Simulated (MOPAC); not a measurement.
**C4H11GeP (SMILES [CH3][GeH]([PH2])[CH]1CC1), step by step**

Wanted: a series of 8 runs (PM7) of C4H11GeP. The setting varied is the level shift. 

The results are computed with MOPAC 23.2.5.

## 1. The system as given

C4H11GeP: 17 atoms, total charge 0, spin state singlet. As SMILES, `[CH3][GeH]([PH2])[CH]1CC1`. The shape comes from GFN2-xTB, which is rough for such elements, and wasn't checked as a minimum. This is one conformer, not always the lowest.

Some bond lengths: C1–Ge2 1.982 Å, Ge2–P3 2.322 Å, Ge2–C4 1.970 Å, C4–C5 1.500 Å, C4–C6 1.500 Å, C5–C6 1.491 Å, C1–H7 1.086 Å, C1–H8 1.087 Å, C1–H9 1.087 Å, Ge2–H10 1.532 Å, P3–H11 1.388 Å, P3–H12 1.387 Å, C4–H13 1.084 Å, C5–H14 1.080 Å, C5–H15 1.081 Å, C6–H16 1.080 Å. Some angles: C1–Ge2–P3 109.6°, C1–Ge2–C4 110.5°, P3–Ge2–C4 110.3°, Ge2–C4–C5 119.8°, Ge2–C4–C6 119.9°, C5–C4–C6 59.6°, C4–C5–C6 60.2°, C4–C6–C5 60.2°, C1–Ge2–H10 108.1°, P3–Ge2–H10 112.9°.

## 2. Energy and forces at PM7 (run 1)

c4h11gep.mop

```
pl shift=0 disp 1scf itry=200 gradients pm7 aux(precision=9) threads=1

[CH3][GeH]([PH2])[CH]1CC1
C     0.000000  0    0.000000  0    0.000000  0   0   0   0
Ge    1.982483  1    0.000000  0    0.000000  0   1   0   0
P     2.321603  1  109.605580  1    0.000000  0   2   1   0
C     1.969516  1  110.465600  1  121.770580  1   2   1   3
C     1.500312  1  119.817580  1  154.657950  1   4   2   1
C     1.490673  1   60.179890  1 -109.201620  1   5   4   2
H     1.085638  1  110.916590  1  -56.206070  1   1   2   4
H     1.086876  1  108.362570  1 -120.665880  1   1   7   2
H     1.086565  1  108.405830  1 -116.996750  1   1   7   8
H     1.531876  1  105.371340  1  -31.778040  1   2   4   6
H     1.387924  1   92.738720  1   44.342230  1   3   2  10
H     1.387203  1   92.156120  1   93.001500  1   3  11   2
H     1.084039  1  115.858460  1 -105.879170  1   4   6   5
H     1.080115  1  118.668330  1  108.403260  1   5   6   4
H     1.081487  1  113.653700  1 -144.826760  1   5  14   6
H     1.079980  1  118.590970  1    0.025310  1   6   5  14
H     1.080891  1  113.692360  1  144.848310  1   6  16   5
```

Run with:

```
$ mopac c4h11gep.mop
```

c4h11gep.out:

```text
MOPAC v23.2.5
PM7 CALCULATION RESULTS
[...]
           Empirical Formula: C4 H11 Ge P  =    17 atoms
      MOLECULAR POINT GROUP   :   C1
[...]
     SCF FIELD WAS ACHIEVED
[...]
                              SUM =        -16.81595 KCAL/MOL = FINAL HEAT OF FORMATION
          TOTAL ENERGY            =       -903.99090 EV
          ELECTRONIC ENERGY       =      -3608.18256 EV
          CORE-CORE REPULSION     =       2704.19166 EV
          COSMO AREA              =        167.74 SQUARE ANGSTROMS
          COSMO VOLUME            =        168.29 CUBIC ANGSTROMS
          GRADIENT NORM           =        120.26131          =       29.16765 PER ATOM
          IONIZATION POTENTIAL    =         10.396331 EV
          HOMO LUMO ENERGIES (EV) =        -10.396 -1.409
          NO. OF FILLED LEVELS    =         18
          MOLECULAR WEIGHT        =        162.6947         POINT GROUP:  C1
[...]
                             CARTESIAN COORDINATES
   1    C        0.000000000     0.000000000     0.000000000
   2   Ge        1.982483000     0.000000000     0.000000000
   3    P        2.761481366     2.187007553     0.000000000
   4    C        2.671114316    -0.971535908     1.568725012
   5    C        4.034128181    -1.596630563     1.519878585
   6    C        2.820868054    -2.462711093     1.516657762
   7    H       -0.387581976    -1.013463428     0.035804454
   8    H       -0.369205161     0.538671737     0.868803630
   9    H       -0.392651776     0.486273049    -0.888811906
  10    H        2.458837518    -0.801625683    -1.215371020
  11    H        2.472683460     2.360273983    -1.346442551
  12    H        4.063981496     1.797382560    -0.275713510
  13    H        2.377868146    -0.558989721     2.527345313
[...]
              NET ATOMIC CHARGES AND DIPOLE CONTRIBUTIONS
  ATOM NO.   TYPE          CHARGE      No. of ELECS.   s-Pop       p-Pop       d-Pop
    1          C          -0.492760        4.4928     1.04128     3.45148
    2         Ge           0.013572        3.9864     1.04249     2.94394
    3          P          -0.581840        5.5818     1.76920     3.77263     0.04001
    4          C          -0.234799        4.2348     1.04215     3.19265
    5          C          -0.294608        4.2946     1.04723     3.24738
    6          C          -0.288482        4.2885     1.04688     3.24160
    7          H           0.177681        0.8223     0.82232
    8          H           0.185238        0.8148     0.81476
    9          H           0.176009        0.8240     0.82399
   10          H           0.145711        0.8543     0.85429
   11          H           0.176989        0.8230     0.82301
   12          H           0.178282        0.8217     0.82172
[...]
 DIPOLE           X         Y         Z       TOTAL
 POINT-CHG.    -0.471    -3.963    -1.157     4.156
 HYBRID         0.239     0.084    -0.322     0.410
 SUM           -0.232    -3.879    -1.479     4.158
[...]
 * JOB ENDED NORMALLY *
[...]
```

Run time: 0.04 s. Hardware: 1 thread of Arm Neoverse N1, shared host.

## 3. Energy and forces at PM7 (run 2)

calc.mop

```
pm7 disp gradients pl shift=2 1scf itry=200 singlet threads=1 aux(precision=6)
PM7 gradient

C     0.000000  0    0.000000  0    0.000000  0   0   0   0
Ge    1.982483  1    0.000000  0    0.000000  0   1   0   0
P     2.321603  1  109.605580  1    0.000000  0   2   1   0
C     1.969516  1  110.465600  1  121.770580  1   2   1   3
C     1.500312  1  119.817580  1  154.657950  1   4   2   1
C     1.490673  1   60.179890  1 -109.201620  1   5   4   2
H     1.085638  1  110.916590  1  -56.206070  1   1   2   4
H     1.086876  1  108.362570  1 -120.665880  1   1   7   2
H     1.086565  1  108.405830  1 -116.996750  1   1   7   8
H     1.531876  1  105.371340  1  -31.778040  1   2   4   6
H     1.387924  1   92.738720  1   44.342230  1   3   2  10
H     1.387203  1   92.156120  1   93.001500  1   3  11   2
H     1.084039  1  115.858460  1 -105.879170  1   4   6   5
H     1.080115  1  118.668330  1  108.403260  1   5   6   4
H     1.081487  1  113.653700  1 -144.826760  1   5  14   6
H     1.079980  1  118.590970  1    0.025310  1   6   5  14
H     1.080891  1  113.692360  1  144.848310  1   6  16   5
```

Run with:

```
$ mopac calc.mop
```

calc.out, shortened:

```text
MOPAC v23.2.5
PM7 CALCULATION RESULTS
[...]
           Empirical Formula: C4 H11 Ge P  =    17 atoms
      MOLECULAR POINT GROUP   :   C1
[...]
     SCF FIELD WAS ACHIEVED
[...]
                              SUM =        -16.81595 KCAL/MOL = FINAL HEAT OF FORMATION
          TOTAL ENERGY            =       -903.99090 EV
          ELECTRONIC ENERGY       =      -3608.18256 EV
          CORE-CORE REPULSION     =       2704.19166 EV
          COSMO AREA              =        167.74 SQUARE ANGSTROMS
          COSMO VOLUME            =        168.29 CUBIC ANGSTROMS
          GRADIENT NORM           =        120.25775          =       29.16679 PER ATOM
          IONIZATION POTENTIAL    =         10.396487 EV
          HOMO LUMO ENERGIES (EV) =        -10.396 -1.409
          NO. OF FILLED LEVELS    =         18
          MOLECULAR WEIGHT        =        162.6947         POINT GROUP:  C1
[...]
                             CARTESIAN COORDINATES
   1    C        0.000000000     0.000000000     0.000000000
   2   Ge        1.982483000     0.000000000     0.000000000
[...]
              NET ATOMIC CHARGES AND DIPOLE CONTRIBUTIONS
  ATOM NO.   TYPE          CHARGE      No. of ELECS.   s-Pop       p-Pop       d-Pop
    1          C          -0.492726        4.4927     1.04128     3.45145
    2         Ge           0.013292        3.9867     1.04231     2.94440
    3          P          -0.581799        5.5818     1.76920     3.77259     0.04001
    4          C          -0.234689        4.2347     1.04216     3.19253
    5          C          -0.294612        4.2946     1.04723     3.24738
    6          C          -0.288525        4.2885     1.04688     3.24165
    7          H           0.177694        0.8223     0.82231
    8          H           0.185255        0.8147     0.81475
    9          H           0.176032        0.8240     0.82397
   10          H           0.145738        0.8543     0.85426
   11          H           0.176993        0.8230     0.82301
   12          H           0.178285        0.8217     0.82172
[...]
 DIPOLE           X         Y         Z       TOTAL
 POINT-CHG.    -0.471    -3.963    -1.157     4.155
 HYBRID         0.239     0.084    -0.322     0.410
 SUM           -0.232    -3.880    -1.479     4.158
[...]
 * JOB ENDED NORMALLY *
[...]
```

Run time: 0.04 s. Hardware: 1 thread of Arm Neoverse N1, shared host.

Runs 3 to 7 aren't shown in full; the table further down has their settings and results.

## 4. Energy and forces at PM7 (run 8)

Changes to calc.mop since step 3:

```diff
@@ -1,4 +1,4 @@
-pm7 disp gradients pl shift=2 1scf itry=200 singlet threads=1 aux(precision=6)
-PM7 gradient
+1SCF DISP ITRY=200 CHARGE=0 PL GRADIENTS SHIFT=200 PM7 AUX(PRECISION=9) THREADS=1
 
+[CH3][GeH]([PH2])[CH]1CC1
 C     0.000000  0    0.000000  0    0.000000  0   0   0   0
```

Run with:

```
$ mopac calc.mop
```

calc.out, shortened:

```text
MOPAC v23.2.5
PM7 CALCULATION RESULTS
[...]
           Empirical Formula: C4 H11 Ge P  =    17 atoms
      MOLECULAR POINT GROUP   :   C1
[...]
     SCF FIELD WAS ACHIEVED
[...]
                              SUM =        -16.81596 KCAL/MOL = FINAL HEAT OF FORMATION
          TOTAL ENERGY            =       -903.99090 EV
          ELECTRONIC ENERGY       =      -3608.18256 EV
          CORE-CORE REPULSION     =       2704.19166 EV
          COSMO AREA              =        167.74 SQUARE ANGSTROMS
          COSMO VOLUME            =        168.29 CUBIC ANGSTROMS
          GRADIENT NORM           =        120.26494          =       29.16853 PER ATOM
          IONIZATION POTENTIAL    =         10.396518 EV
          HOMO LUMO ENERGIES (EV) =        -10.397 -1.409
          NO. OF FILLED LEVELS    =         18
          MOLECULAR WEIGHT        =        162.6947         POINT GROUP:  C1
[...]
                             CARTESIAN COORDINATES
   1    C        0.000000000     0.000000000     0.000000000
   2   Ge        1.982483000     0.000000000     0.000000000
[...]
              NET ATOMIC CHARGES AND DIPOLE CONTRIBUTIONS
  ATOM NO.   TYPE          CHARGE      No. of ELECS.   s-Pop       p-Pop       d-Pop
    1          C          -0.492777        4.4928     1.04130     3.45148
    2         Ge           0.013535        3.9865     1.04221     2.94425
    3          P          -0.581930        5.5819     1.76921     3.77271     0.04001
    4          C          -0.234743        4.2347     1.04218     3.19256
    5          C          -0.294623        4.2946     1.04723     3.24739
    6          C          -0.288537        4.2885     1.04688     3.24166
    7          H           0.177692        0.8223     0.82231
    8          H           0.185255        0.8147     0.81474
    9          H           0.176033        0.8240     0.82397
   10          H           0.145679        0.8543     0.85432
   11          H           0.177020        0.8230     0.82298
   12          H           0.178312        0.8217     0.82169
[...]
 DIPOLE           X         Y         Z       TOTAL
 POINT-CHG.    -0.471    -3.964    -1.157     4.156
 HYBRID         0.239     0.084    -0.322     0.410
 SUM           -0.232    -3.880    -1.479     4.159
[...]
 * JOB ENDED NORMALLY *
[...]
```

Run time: 0.04 s. Hardware: 1 thread of Arm Neoverse N1, shared host.

## 5. The series

```
run  level shift  heat of formation (kcal/mol)  dipole moment (D)  HOMO energy (eV)  LUMO energy (eV)  wall time
  1            0                        -16.82               4.16            -10.40             -1.41     0.04 s
  2            2                        -16.82               4.16            -10.40             -1.41     0.04 s
  3            5                        -16.82               4.16            -10.40             -1.41     0.04 s
  4           10                        -16.82               4.16            -10.40             -1.41     0.04 s
  5           20                        -16.82               4.16            -10.40             -1.41     0.04 s
  6           50                        -16.82               4.16            -10.40             -1.41     0.04 s
  7          100                        -16.82               4.16            -10.40             -1.41     0.04 s
  8          200                        -16.82               4.16            -10.40             -1.41     0.04 s
```

## 6. Results

| quantity | value |
| --- | --- |
| run 8, PM7: total energy | -33.22105 Eh |
| run 8, PM7: dipole moment | 4.16 D |
| run 8, PM7: HOMO energy | -10.40 eV |
| run 8, PM7: LUMO energy | -1.41 eV |
| run 8, PM7: HOMO–LUMO gap | 8.99 eV |
| run 8, PM7: dispersion energy | -5.34 kJ/mol |
| run 8, PM7: heat of formation | -16.8 kcal/mol |

What this shows: All runs together took 0.32 s, the longest 0.04 s.
